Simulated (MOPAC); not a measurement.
**SiHSeCl3 (SMILES Cl[Si](Cl)(Cl)[SeH]): PM7-**

Aim: the vertical ionisation energy of SiHSeCl3 at PM7-, from 2 runs. 

The results are computed with MOPAC 23.2.5.

6 further runs of the same task are left out: 6 set aside as unsound or not needed.

## (1) The structure to begin with

SiHSeCl3 has 6 atoms, charge 0, and is taken as a singlet. SMILES: `Cl[Si](Cl)(Cl)[SeH]`. The shape was relaxed beforehand at PM7-.

Bond lengths: Cl1–Si2 2.020 Å, Si2–Cl3 2.010 Å, Si2–Cl4 2.020 Å, Si2–Se5 2.206 Å, Se5–H6 1.481 Å. Angles: Cl1–Si2–Cl3 108.8°, Cl1–Si2–Cl4 106.5°, Cl1–Si2–Se5 112.1°, Cl3–Si2–Cl4 108.8°, Cl3–Si2–Se5 108.6°, Cl4–Si2–Se5 112.0°, Si2–Se5–H6 95.8°.

## (2) The harmonic vibrations at PM7-

Contents of run.mop:

```
FORCE THERMO PM7- AUX(PRECISION=9) THREADS=1


Cl -0.778293 1 -0.953327 1 1.704429 1
Si 0.221589 1 -0.406822 1 0.036946 1
Cl 2.087141 1 -1.148293 1 0.129308 1
Cl -0.743743 1 -1.262011 1 -1.517359 1
Se 0.345586 1 1.786094 1 -0.173437 1
H -1.116640 1 2.014534 1 -0.227910 1
```

On the command line:

```bash
$ mopac run.mop
```

run.out:

```text
MOPAC v23.2.5
PM7- CALCULATION RESULTS
[...]
           Empirical Formula: H Cl3 Si Se  =     6 atoms
      MOLECULAR POINT GROUP   :   Cs
[...]
 DIPOLE           X         Y         Z       TOTAL
 POINT-CHG.     1.332    -1.964    -3.000     3.825
 HYBRID        -0.745    -0.156     1.057     1.302
 SUM            0.588    -2.120    -1.943     2.935
          GRADIENT NORM =   0.03973
[...]
          ZERO POINT ENERGY       8.483 KCAL/MOL
[...]
 FREQUENCY            98.52         Si2 -- Se5         +22.6% ( 74.5%)      0.0%
[...]
 FREQUENCY           104.57         Si2 -- Se5         +45.6% (141.9%)      0.0%
[...]
 FREQUENCY           593.64         Si2 -- Cl4         +32.0% ( 83.9%)     82.8%
[...]
 FREQUENCY           595.63         Si2 -- Cl3         +36.6% ( 87.7%)     98.9%
[...]
 FREQUENCY           688.32         Se5 -- H 6         +68.7% ( 88.6%)      0.9%
[...]
 FREQUENCY          2264.50         Se5 -- H 6        +100.0% (100.0%)    100.0%
[...]
   TEMP. (K)   PARTITION FUNCTION   H.O.F.    ENTHALPY  HEAT CAPACITY ENTROPY
                                   KCAL/MOL   CAL/MOLE    CAL/K/MOL  CAL/K/MOL
 298.00  VIB.     0.1171D+03                  3080.8495    17.0149    19.8038
         ROT.     0.8743D+06                   888.2803     2.9808    30.1682
         INT.     0.1024D+09                  3969.1298    19.9957    49.9720
         TRA.     0.3035D+28                  1480.4672     4.9680    41.9893
         TOT.                     -149.157    5449.5970    24.9637    91.9613
 200.00  VIB.     0.1915D+02                  1548.0703    13.9895    13.6068
         ROT.     0.4807D+06                   596.1613     2.9808    28.9795
[...]
           FORCE CONSTANT IN CARTESIAN COORDINATES (Millidynes/A)
    ATOM   CHEMICAL       X               Y               Z
   NUMBER   SYMBOL  FORCE CONSTANT  FORCE CONSTANT  FORCE CONSTANT
      1      Cl        3.242010        0.200987        0.168246
      2      Si        3.827567        3.970152        3.855403
      3      Cl        0.513840        3.062346        0.210024
      4      Cl        0.468130        0.760343        2.382771
      5      Se        1.221359        3.043638        2.320090
      6       H        0.542963        2.462039        0.273626
[...]
 * JOB ENDED NORMALLY *
[...]
```

It took 0.24 s on 1 thread of Arm Neoverse V2, shared host.

## (3) The doublet cation: a single-point energy at PM7-

Contents of job.mop:

```
DISP 1SCF CHARGE=1 PM7- AUX(PRECISION=9) THREADS=1
Cl3HSeSi

Cl    -0.778293 +1    -0.953327 +1     1.704429 +1
Si     0.221589 +1    -0.406822 +1     0.036946 +1
Cl     2.087141 +1    -1.148293 +1     0.129308 +1
Cl    -0.743743 +1    -1.262011 +1    -1.517359 +1
Se     0.345586 +1     1.786094 +1    -0.173437 +1
H     -1.116640 +1     2.014534 +1    -0.227910 +1
```

On the command line:

```bash
$ mopac job.mop
```

job.out:

```text
MOPAC v23.2.5
PM7- CALCULATION RESULTS
[...]
           Empirical Formula: H Cl3 Si Se  =     6 atoms
      MOLECULAR POINT GROUP   :   Cs
[...]
     SCF FIELD WAS ACHIEVED
[...]
                              SUM =         58.59603 KCAL/MOL = FINAL HEAT OF FORMATION
          TOTAL ENERGY            =      -1071.11579 EV
          ELECTRONIC ENERGY       =      -2868.43559 EV
          CORE-CORE REPULSION     =       1797.31980 EV
          COSMO AREA              =        152.23 SQUARE ANGSTROMS
          COSMO VOLUME            =        151.94 CUBIC ANGSTROMS
          IONIZATION POTENTIAL    =         14.403177 EV
          ALPHA SOMO LUMO (EV)    =        -14.403 -6.631
          BETA  SOMO LUMO (EV)    =        -15.040 -8.842
          NO. OF ALPHA ELECTRONS  =         16
          NO. OF BETA  ELECTRONS  =         15
          MOLECULAR WEIGHT        =        214.4124         POINT GROUP:  Cs
[...]
                             CARTESIAN COORDINATES
   1   Cl       -0.778293000    -0.953327000     1.704429000
   2   Si        0.221589000    -0.406822000     0.036946000
   3   Cl        2.087141000    -1.148293000     0.129308000
   4   Cl       -0.743743000    -1.262011000    -1.517359000
   5   Se        0.345586000     1.786094000    -0.173437000
   6    H       -1.116640000     2.014534000    -0.227910000
           Empirical Formula: H Cl3 Si Se  =     6 atoms
      MOLECULAR POINT GROUP   :   Cs
[...]
              NET ATOMIC CHARGES AND DIPOLE CONTRIBUTIONS
  ATOM NO.   TYPE          CHARGE      No. of ELECS.   s-Pop       p-Pop       d-Pop
    1         Cl          -0.050117        7.0501     1.98134     5.06629     0.00248
    2         Si           0.135804        3.8642     0.79762     2.80894     0.25763
    3         Cl          -0.032927        7.0329     1.98076     5.04976     0.00241
    4         Cl          -0.050786        7.0508     1.98135     5.06695     0.00248
    5         Se           0.920848        5.0792     1.92593     3.15323
    6          H           0.077178        0.9228     0.92282
 DIPOLE           X         Y         Z       TOTAL
 POINT-CHG.     0.124     8.823    -0.851     8.865
 HYBRID        -0.852    -0.885     0.067     1.231
 SUM           -0.729     7.938    -0.784     8.009
[...]
                    (S**2)  =    0.751762
[...]
 * JOB ENDED NORMALLY *
[...]
```

Wall time 0.04 s (1 thread of Arm Neoverse V2, shared host).

## (4) What came out

Level: PM7-.

```
                                          quantity            value
                    run 2, PM7-: heat of formation  -149.2 kcal/mol
           run 2, PM7-: lowest harmonic wavenumber          99 cm⁻¹
          run 2, PM7-: highest harmonic wavenumber        2264 cm⁻¹
                    run 2, PM7-: zero-point energy      35.5 kJ/mol
                      doublet cation: total energy     -39.36278 Eh
        doublet cation: HOMO energy (over α and β)        -14.40 eV
        doublet cation: LUMO energy (over α and β)         -8.84 eV
                 doublet cation: heat of formation    58.6 kcal/mol
                              doublet cation: ⟨S²⟩            0.752
vertical ionisation energy (to the doublet cation)         9.009 eV
```

What this shows: The vertical ionisation energy comes to 9.01 eV (208 kcal/mol). All 12 modes (run 2, PM7-) are real, so the shape is a minimum at this level.
